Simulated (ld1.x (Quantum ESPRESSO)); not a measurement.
# Pseudopotential generation for Sc: PAW, PBE

Do these settings give a usable potential? It is generated, then checked for transferability, scattering, ghosts and hardness.

The numbers are computed with ld1.x (Quantum ESPRESSO) 7.5 (PBE, scalar-relativistic, spin-unpolarised reference atom).

**1. Settings**

Typed settings, in words:

| Quantity | Value |
| --- | --- |
| element | scandium (Sc, Z = 21) |
| type | PAW |
| frozen core | [Ne] |
| valence charge | 11 |
| reference configuration | 3s2 3p6 3d1 4s2 4p0 |
| partial waves | 3s (bound): rcut 1.70, rcutus 1.90 bohr; 4s (bound): rcut 1.70, rcutus 1.90 bohr; 3p (bound): rcut 1.60, rcutus 1.85 bohr; 4p (bound, empty): rcut 1.60, rcutus 1.85 bohr; 3d (bound): rcut 1.20, rcutus 1.40 bohr; 3d channel at 1.3 Ry: rcut 1.20, rcutus 1.40 bohr |
| local potential | all-electron potential smoothed inside 0.84 bohr (lloc = -2) |
| core correction | Bessel-smoothed model core inside 0.75 bohr |
| augmentation charge | BG, radius 0.85 bohr |

The outer shells as boxes (Hund's rule for the drawing; the calculation is spin-unpolarised):

```
[Ne] core
3s [↑↓]
3p [↑↓][↑↓][↑↓]
3d [↑ ][  ][  ][  ][  ]
4s [↑↓]
4p [  ][  ][  ]
```

The nodes and maxima of the atom's own shells, from an earlier all-electron run, set the scale for the radii.

All-electron outer shells of the reference configuration (PBE, scalar-relativistic, ld1.x):

```
shell  level (eV)  outermost node (bohr)  outermost maximum (bohr)
   2s     -474.33                   0.10                      0.28
   2p     -388.26                      –                      0.23
   3s      -55.04                   0.42                      0.92
   3p      -33.63                   0.39                      0.97
   4s       -4.18                   1.33                      3.14
   3d       -3.23                      –                      1.10
   4p       -1.47                   1.49                      4.03
```

**2. Generation**

The input, Sc.in:

```
 &input
   title='Sc', zed=21., rel=1, dft='PBE', iswitch=3,
   config='[Ar] 3d1 4s2 4p0',
   nld=3, rlderiv=2.05, eminld=-6.0, emaxld=5.0, deld=0.02
 /
 &inputp
   pseudotype=3, lpaw=.true., tm=.true., lloc=-2, rcloc=0.84,
   nlcc=.true., new_core_ps=.true., rcore=0.75,
   which_augfun='BG', rmatch_augfun=0.85,
   file_pseudopw='Sc.UPF', file_wfcaegen='ae.wfc', file_wfcncgen='nc.wfc', file_beta='beta', file_chi='chi', file_wfcusgen='us.wfc'
 /
6
3S  1  0   2.00   0.00  1.70  1.90  0.0
4S  2  0   2.00   0.00  1.70  1.90  0.0
3P  2  1   6.00   0.00  1.60  1.85  0.0
4P  3  1   0.00   0.00  1.60  1.85  0.0
3D  3  2   1.00   0.00  1.20  1.40  0.0
3D  3  2   0.00   1.30  1.20  1.40  0.0
 &test
   configts(1)='3s2 3p6 3d1 4s2 4p0'
 /
```

Started as:

```bash
$ ld1.x < Sc.in > Sc.out
```

Output in Sc.out (without the banner and most projector matrices):

```text
     Program LD1 v.7.5
     --------------------------- All-electron run ----------------------------

     Sc
     scalar relativistic calculation

     atomic number is 21.00
     dft =PBE   lsd =0 sic =0 latt =0  beta=0.20 tr2=1.0E-14
     Exchange-correlation= PBE
                           (   1   4   3   4   0   0   0)
     mesh =1173 r(mesh) = 100.03074 a.u. xmin = -7.00 dx = 0.01250
     1 Ry =  13.60569312 eV, c = 137.03599908

     n l     nl                  e(Ry)          e(Ha)          e(eV)
     1 0     1S 1( 2.00)      -323.1935      -161.5967     -4397.2714
     2 0     2S 1( 2.00)       -34.8626       -17.4313      -474.3293
     2 1     2P 1( 6.00)       -28.5366       -14.2683      -388.2602
     3 0     3S 1( 2.00)        -4.0453        -2.0226       -55.0389
     3 1     3P 1( 6.00)        -2.4714        -1.2357       -33.6245
     3 2     3D 1( 1.00)        -0.2376        -0.1188        -3.2333
     4 0     4S 1( 2.00)        -0.3074        -0.1537        -4.1829
     4 1     4P 1( 0.00)        -0.1078        -0.0539        -1.4672

     final scf error:  6.8E-15 reached in  24 iterations

     Etot =   -1528.114898 Ry,    -764.057449 Ha,  -20791.062353 eV

     Ekin =    1539.719939 Ry,     769.859969 Ha,   20948.956985 eV
     Encl =   -3630.004249 Ry,   -1815.002125 Ha,  -49388.723849 eV
     Eh   =     639.917212 Ry,     319.958606 Ha,    8706.517205 eV
     Exc  =     -77.747799 Ry,     -38.873899 Ha,   -1057.812693 eV

     normalization and overlap integrals

     s(1S/1S) =  1.000000  <r> =   0.0730  <r2> =    0.0072  r(max) =   0.0476
     s(2S/2S) =  1.000000  <r> =   0.3435  <r2> =    0.1396  r(max) =   0.2845
     s(2P/2P) =  1.000000  <r> =   0.3077  <r2> =    0.1170  r(max) =   0.2329
     s(3S/3S) =  1.000000  <r> =   1.0748  <r2> =    1.3329  r(max) =   0.9213
     s(3P/3P) =  1.000000  <r> =   1.1685  <r2> =    1.6103  r(max) =   0.9685
     s(3D/3D) =  1.000000  <r> =   1.8688  <r2> =    4.8199  r(max) =   1.0974
     s(4S/4S) =  1.000000  <r> =   3.7207  <r2> =   15.9307  r(max) =   3.1361
     s(4P/4P) =  1.000000  <r> =   5.0669  <r2> =   30.1083  r(max) =   4.0268

     ------------------------ End of All-electron run ------------------------

     --------------------- Generating PAW atomic setup --------------------

      Generating local potential from pseudized AE potential:
      Matching radius rcloc =   0.8400
      Enforcing V''(0)=0 (lloc=-2)

      Local pseudo, rcloc= 0.844 Estimated cut-off energy=    41.83 Ry

      Computing core charge for nlcc:

       r > 0.75 : true rho core
      Core charge pseudized with two Bessel functions
      Integrated core pseudo-charge :   2.70
      Wfc-us  3S rcutus= 1.879  Estimated cut-off energy=    15.54 Ry
      Wfc-us  4S rcutus= 1.879  Estimated cut-off energy=    31.99 Ry
      Wfc-us  3P rcutus= 1.832  Estimated cut-off energy=    24.90 Ry
      Wfc-us  4P rcutus= 1.832  Estimated cut-off energy=    45.93 Ry
      Wfc-us  3D rcutus= 1.392  Estimated cut-off energy=    58.01 Ry
      Wfc-us  3D rcutus= 1.392  Estimated cut-off energy=    64.71 Ry

     Required augmentation: BG   radius:    0.850000
     Message from routine us2paw:
     WARNING: using Bloechl style augmentation functions is not a good idea, as analytical overlap are not implemented in pwscf: use BESSEL or GAUSS instead.
     Message from routine us2paw:
     WARNING: using Bloechl style augmentation functions is not a good idea, as analytical overlap are not implemented in pwscf: use BESSEL or GAUSS instead.
     Message from routine us2paw:
     WARNING: using Bloechl style augmentation functions is not a good idea, as analytical overlap are not implemented in pwscf: use BESSEL or GAUSS instead.
     Message from routine us2paw:
     WARNING: using Bloechl style augmentation functions is not a good idea, as analytical overlap are not implemented in pwscf: use BESSEL or GAUSS instead.
     [... 1 repeated line left out ...]
     WARNING: using Bloechl style augmentation functions is not a good idea, as analytical overlap are not implemented in pwscf: use BESSEL or GAUSS instead.
     [... 1 repeated line left out ...]
     WARNING: using Bloechl style augmentation functions is not a good idea, as analytical overlap are not implemented in pwscf: use BESSEL or GAUSS instead.
     [... 1 repeated line left out ...]
     WARNING: using Bloechl style augmentation functions is not a good idea, as analytical overlap are not implemented in pwscf: use BESSEL or GAUSS instead.
     [... 1 repeated line left out ...]
     WARNING: using Bloechl style augmentation functions is not a good idea, as analytical overlap are not implemented in pwscf: use BESSEL or GAUSS instead.
     [... 1 repeated line left out ...]
     WARNING: using Bloechl style augmentation functions is not a good idea, as analytical overlap are not implemented in pwscf: use BESSEL or GAUSS instead.
     [... 1 repeated line left out ...]
     WARNING: using Bloechl style augmentation functions is not a good idea, as analytical overlap are not implemented in pwscf: use BESSEL or GAUSS instead.
     [... 1 repeated line left out ...]
     WARNING: using Bloechl style augmentation functions is not a good idea, as analytical overlap are not implemented in pwscf: use BESSEL or GAUSS instead.
     [... 1 repeated line left out ...]
     WARNING: using Bloechl style augmentation functions is not a good idea, as analytical overlap are not implemented in pwscf: use BESSEL or GAUSS instead.
     [... 1 repeated line left out ...]
     WARNING: using Bloechl style augmentation functions is not a good idea, as analytical overlap are not implemented in pwscf: use BESSEL or GAUSS instead.
     [... 1 repeated line left out ...]
     WARNING: using Bloechl style augmentation functions is not a good idea, as analytical overlap are not implemented in pwscf: use BESSEL or GAUSS instead.
     [... 1 repeated line left out ...]
     WARNING: using Bloechl style augmentation functions is not a good idea, as analytical overlap are not implemented in pwscf: use BESSEL or GAUSS instead.
     [... 1 repeated line left out ...]
     WARNING: using Bloechl style augmentation functions is not a good idea, as analytical overlap are not implemented in pwscf: use BESSEL or GAUSS instead.
     [... 1 repeated line left out ...]
     WARNING: using Bloechl style augmentation functions is not a good idea, as analytical overlap are not implemented in pwscf: use BESSEL or GAUSS instead.
     [... 1 repeated line left out ...]
     WARNING: using Bloechl style augmentation functions is not a good idea, as analytical overlap are not implemented in pwscf: use BESSEL or GAUSS instead.
     [... 1 repeated line left out ...]
     WARNING: using Bloechl style augmentation functions is not a good idea, as analytical overlap are not implemented in pwscf: use BESSEL or GAUSS instead.
     [... 1 repeated line left out ...]
     WARNING: using Bloechl style augmentation functions is not a good idea, as analytical overlap are not implemented in pwscf: use BESSEL or GAUSS instead.
     [... 1 repeated line left out ...]
     WARNING: using Bloechl style augmentation functions is not a good idea, as analytical overlap are not implemented in pwscf: use BESSEL or GAUSS instead.
     [... 1 repeated line left out ...]
     WARNING: using Bloechl style augmentation functions is not a good idea, as analytical overlap are not implemented in pwscf: use BESSEL or GAUSS instead.
     [... 1 repeated line left out ...]
     WARNING: using Bloechl style augmentation functions is not a good idea, as analytical overlap are not implemented in pwscf: use BESSEL or GAUSS instead.
     [... 1 repeated line left out ...]
     WARNING: using Bloechl style augmentation functions is not a good idea, as analytical overlap are not implemented in pwscf: use BESSEL or GAUSS instead.
     [... 1 repeated line left out ...]
     WARNING: using Bloechl style augmentation functions is not a good idea, as analytical overlap are not implemented in pwscf: use BESSEL or GAUSS instead.
     [... 1 repeated line left out ...]
     WARNING: using Bloechl style augmentation functions is not a good idea, as analytical overlap are not implemented in pwscf: use BESSEL or GAUSS instead.
     Gaussians generated with zeta:    42.825476

     Estimated PAW energy = -156.626079 Ryd

     The PAW screened D coefficients
     6.22043     4.23917     0.00000     0.00000     0.00000     0.00000
     4.23917     2.24149     0.00000     0.00000     0.00000     0.00000
     0.00000     0.00000     0.19676     0.54255     0.00000     0.00000
     0.00000     0.00000     0.54255     0.18299     0.00000     0.00000
     0.00000     0.00000     0.00000     0.00000    -0.36110    -0.27659
     0.00000     0.00000     0.00000     0.00000    -0.27659    -0.18756

     The PAW descreened D coefficients (US)
     2.29092    -2.24678     0.00000     0.00000     0.00000     0.00000
    -2.24678    -2.06783     0.00000     0.00000     0.00000     0.00000
     0.00000     0.00000     5.81862    -0.46190     0.00000     0.00000
     0.00000     0.00000    -0.46190    -0.71667     0.00000     0.00000
     0.00000     0.00000     0.00000     0.00000     1.92679     1.95212
     0.00000     0.00000     0.00000     0.00000     1.95212     1.96204

     ------------------- End of pseudopotential generation -------------------

     [... the all-electron block is printed once more ...]


     Computing logarithmic derivative in   2.03755
     Computing logarithmic derivative in   2.03755
     Computing the partial wave expansion
     R is outside the sphere for l=    0 j= 0.00
     R is outside the sphere for l=    0 j= 0.00
     R is outside the sphere for l=    1 j= 0.00
     R is outside the sphere for l=    1 j= 0.00
     R is outside the sphere for l=    2 j= 0.00
     R is outside the sphere for l=    2 j= 0.00

     ---------------------- Testing the pseudopotential ----------------------

     Sc
     scalar relativistic calculation

     atomic number is 21.00   valence charge is 11.00
     dft = SLA  PW   PBX  PBC   lsd =0 sic =0 latt =0  beta=0.20 tr2=1.0E-14
     mesh =1173 r(mesh) = 100.03074 xmin = -7.00 dx = 0.01250

     n l     nl             e AE (Ry)        e PS (Ry)    De AE-PS (Ry)
     1 0     3S   1( 2.00)       -4.04529       -4.04517       -0.00012
     2 1     3P   1( 6.00)       -2.47136       -2.47116       -0.00020
     3 2     3D   1( 1.00)       -0.23765       -0.23753       -0.00012
     2 0     4S   1( 2.00)       -0.30744       -0.30746        0.00002
     3 1     4P   1( 0.00)       -0.10784       -0.10783       -0.00001

     eps = 3.1E-15  iter = 17

     Etot =   -1528.114898 Ry,    -764.057449 Ha,  -20791.062353 eV
     Etotps =  -156.626071 Ry,     -78.313036 Ha,   -2131.006263 eV

     Ekin =     111.412771 Ry,      55.706385 Ha,    1515.847972 eV
     Encl =    -263.434355 Ry,    -131.717178 Ha,   -3584.206997 eV
     Ehrt =      73.144039 Ry,      36.572020 Ha,     995.175350 eV
     Ecxc =     -77.748526 Ry,     -38.874263 Ha,   -1057.822587 eV
     (Ecc =      -6.322547 Ry,      -3.161273 Ha,     -86.022630 eV)

     ---------------------- End of pseudopotential test ----------------------
```

It took 1.3 s on 1 thread of Neoverse-V2, shared host. This counts the later configuration tests of the new file too.

All-electron and pseudo partial waves u(r) = r·R(r), from the program's wave files:

```
r (bohr)    4s AE    4s PS
   0.095   0.0014   0.1419
   0.190  -0.1371   0.2739
   0.285  -0.1306   0.3871
   0.380  -0.0386   0.4742
   0.475   0.0720   0.5307
   0.570   0.1644   0.5545
   0.665   0.2247   0.5465
   0.760   0.2512   0.5100
   0.855   0.2479   0.4502
   0.950   0.2211   0.3735
   1.045   0.1775   0.2866
   1.140   0.1227   0.1958
   1.235   0.0615   0.1063
   1.330  -0.0023   0.0219
   1.425  -0.0661  -0.0552
   1.520  -0.1280  -0.1244
   1.615  -0.1867  -0.1861
   1.710  -0.2413  -0.2414
   1.805  -0.2914  -0.2915
   1.900  -0.3369  -0.3369
   1.995  -0.3776  -0.3776
   2.090  -0.4136  -0.4136
   2.185  -0.4452  -0.4452
   2.280  -0.4726  -0.4726
   2.375  -0.4960  -0.4960
   2.470  -0.5158  -0.5158
```

**3. Configuration tests**

The input, Sc.test.in:

```
 &input
   title='Sc', zed=21., rel=1, dft='PBE', iswitch=2,
   config='[Ar] 3d1 4s2 4p0'
 /
 &test
   file_pseudo='Sc.UPF', nconf=8,
   configts(1)='3s2 3p6 3d1 4s2 4p0',
   configts(2)='3s2 3p6 3d1 4s1 4p0',
   configts(3)='3s2 3p6 3d1 4s0 4p0',
   configts(4)='3s2 3p6 3d0 4s0 4p0',
   configts(5)='3s1 3p6 3d1 4s2 4p0',
   configts(6)='3s2 3p6 3d0 4s2 4p0',
   configts(7)='3s2 3p6 3d1 4s1 4p1',
   configts(8)='3s2 3p6 3d1.5 4s1.5 4p0'
 /
```

Started as:

```bash
$ ld1.x < Sc.test.in > Sc.test.out
```

Sc.test.out, the pseudopotential blocks:

```text
     ---------------------- Testing the pseudopotential ----------------------

     Sc
     scalar relativistic calculation

     atomic number is 21.00   valence charge is 11.00
     dft =SLA  PW   PBX  PBC   lsd =0 sic =0 latt =0  beta=0.20 tr2=1.0E-14
     mesh =1173 r(mesh) = 100.03074 xmin = -7.00 dx = 0.01250

     n l     nl             e AE (Ry)        e PS (Ry)    De AE-PS (Ry)
     1 0     3S   1( 2.00)       -4.04529       -4.04517       -0.00012
     2 1     3P   1( 6.00)       -2.47136       -2.47116       -0.00020
     3 2     3D   1( 1.00)       -0.23765       -0.23753       -0.00012
     2 0     4S   1( 2.00)       -0.30744       -0.30746        0.00002
     3 1     4P   1( 0.00)       -0.10784       -0.10783       -0.00001

     eps = 7.3E-15  iter = 17

     Etot =   -1528.114898 Ry,    -764.057449 Ha,  -20791.062354 eV
     Etotps =  -156.626072 Ry,     -78.313036 Ha,   -2131.006273 eV

     Ekin =     111.412760 Ry,      55.706380 Ha,    1515.847824 eV
     Encl =    -263.434345 Ry,    -131.717172 Ha,   -3584.206855 eV
     Ehrt =      73.144038 Ry,      36.572019 Ha,     995.175338 eV
     Ecxc =     -77.748526 Ry,     -38.874263 Ha,   -1057.822580 eV
     (Ecc =      -6.322547 Ry,      -3.161273 Ha,     -86.022630 eV)

     ---------------------- End of pseudopotential test ----------------------

     ---------------------- Testing the pseudopotential ----------------------

     Sc
     [...]
     n l     nl             e AE (Ry)        e PS (Ry)    De AE-PS (Ry)
     1 0     3S   1( 2.00)       -4.55962       -4.56952        0.00990  !
     2 1     3P   1( 6.00)       -2.98553       -3.00379        0.01826  !
     3 2     3D   1( 1.00)       -0.73259       -0.74288        0.01029  !
     2 0     4S   1( 1.00)       -0.71496       -0.71089       -0.00406
     3 1     4P   1( 0.00)       -0.46454       -0.46365       -0.00089

     eps = 4.9E-15  iter = 26

     Etot =   -1527.608007 Ry,    -763.804003 Ha,  -20784.165754 eV
     Etotps =  -156.121471 Ry,     -78.060736 Ha,   -2124.140826 eV
     dEtot_ae =       0.506891 Ry
     dEtot_ps =       0.504601 Ry,   Delta E=       0.002290 Ry

     [...]
     ---------------------- End of pseudopotential test ----------------------

     ---------------------- Testing the pseudopotential ----------------------

     Sc
     [...]
     n l     nl             e AE (Ry)        e PS (Ry)    De AE-PS (Ry)
     1 0     3S   1( 2.00)       -5.17445       -5.18576        0.01132  !
     2 1     3P   1( 6.00)       -3.59787       -3.61590        0.01803  !
     3 2     3D   1( 1.00)       -1.31651       -1.32721        0.01070  !
     2 0     4S   1( 0.00)       -1.16788       -1.16382       -0.00406
     3 1     4P   1( 0.00)       -0.86361       -0.86011       -0.00350

     eps = 7.4E-15  iter = 20

     Etot =   -1526.669560 Ry,    -763.334780 Ha,  -20771.397535 eV
     Etotps =  -155.187574 Ry,     -77.593787 Ha,   -2111.434510 eV
     dEtot_ae =       1.445338 Ry
     dEtot_ps =       1.438498 Ry,   Delta E=       0.006839 Ry

     [...]
     ---------------------- End of pseudopotential test ----------------------
```

5 tests gave no usable energy difference (3s2 3p6 3d0 4s0 4p0; 3s1 3p6 3d1 4s2 4p0; 3s2 3p6 3d0 4s2 4p0; 3s2 3p6 3d1 4s1 4p1; others); the test run stopped with "negative rho".

Excitation and ionisation energies from 3s2 3p6 3d1 4s2 4p0, with the error of the potential.

| valence configuration | charge | ΔE all-electron (eV) | error AE − PS (meV) |
| --- | --- | --- | --- |
| 3s2 3p6 3d1 4s1 4p0 | +1 | 6.897 | +31 |
| 3s2 3p6 3d1 4s0 4p0 | +2 | 19.665 | +93 |

**4. Scattering by logarithmic derivatives**

Taken from the files of the generation run. The phase is arctan(r·u′/u) with u = r·R, unwrapped, with energies in Ry. A pole is an energy at which the radial function vanishes at the test radius. The pseudo phase is shifted by a multiple of π to meet the all-electron one at the reference energy. Levels narrower than the energy grid can be missing from the poles. Left out: p, where the overlap operator is not positive , so their phases aren't trusted. The last column is the largest difference on the grid between −1 and +1 Ry.

| channel | radius (bohr) | reference (Ry) | poles AE | poles PS | window around the reference with phases within 0.05 rad (Ry) | largest difference near zero (rad) |
| --- | --- | --- | --- | --- | --- | --- |
| s | 2.04 | -0.31 | -3.73 | -3.73 | the whole range | 0.000 |
| d | 2.04 | -0.24 | 0.68 | 0.68 | the whole range | 0.000 |

Phases (rad) along the scan:

```
E (Ry)    d AE    d PS    s AE    s PS
 -6.00   1.368   1.368   1.299   1.300
 -5.48   1.358   1.358   1.256   1.257
 -4.96   1.346   1.346   1.161   1.161
 -4.44   1.332   1.332   0.629   0.630
 -3.92   1.315   1.315  -1.448  -1.448
 -3.40   1.294   1.294  -1.669  -1.669
 -2.88   1.265   1.265  -1.744  -1.744
 -2.36   1.225   1.225  -1.794  -1.793
 -1.84   1.161   1.161  -1.838  -1.838
 -1.32   1.039   1.039  -1.887  -1.887
 -0.80   0.700   0.700  -1.949  -1.949
 -0.28  -0.583  -0.582  -2.034  -2.034
  0.24  -1.375  -1.375  -2.164  -2.164
  0.76  -1.595  -1.595  -2.392  -2.391
  1.28  -1.708  -1.708  -2.818  -2.816
  1.80  -1.799  -1.799  -3.458  -3.453
  2.32  -1.897  -1.897  -3.967  -3.961
  2.84  -2.034  -2.034  -4.243  -4.238
  3.36  -2.274  -2.276  -4.395  -4.391
  3.88  -2.781  -2.788  -4.489  -4.485
  4.40  -3.581  -3.594  -4.553  -4.549
  4.92  -4.098  -4.108  -4.599  -4.596
```

**5. Plane-wave convergence, by spherical Bessel functions**

This step uses the generator's waves and projectors in a separate script. Basis: spherical Bessel functions vanishing at 20 bohr, q² up to the cutoff; potential fixed at the reference.

No cutoffs are read. The overlap operator is not positive in p (lowest eigenvalue -0.334), so the test is not defined there. The ghost test is not conclusive.

**6. Outcome**

```
                                                quantity                                                value
                                                 cutoffs                                       not determined
                                            bound ghosts                                       not determined
                            largest test error (AE − PS)  +93 meV, for 3s2 3p6 3d1 4s0 4p0 (5 tests unsolved)
largest phase difference near zero energy, channels read                                            0.000 rad
         lowest eigenvalue of the overlap (Bessel basis)                                           -0.334 (p)
```

What this shows: The overlap operator is not positive definite in p, so a plane-wave run would break down once the basis is large enough. The worst unpolarised test, 3s2 3p6 3d1 4s0 4p0, is off by 93 meV on 19.7 eV; by total energies transferability rates as fair where solved. The test run broke off, so later configurations gave nothing; the verdict rests on few tests. No cutoffs are read. Ghosts could not be judged. Near zero energy the phases of the channels with partial waves that could be evaluated agree within 0.001 rad. These are tests on the free atom; a crystal test is still owed.
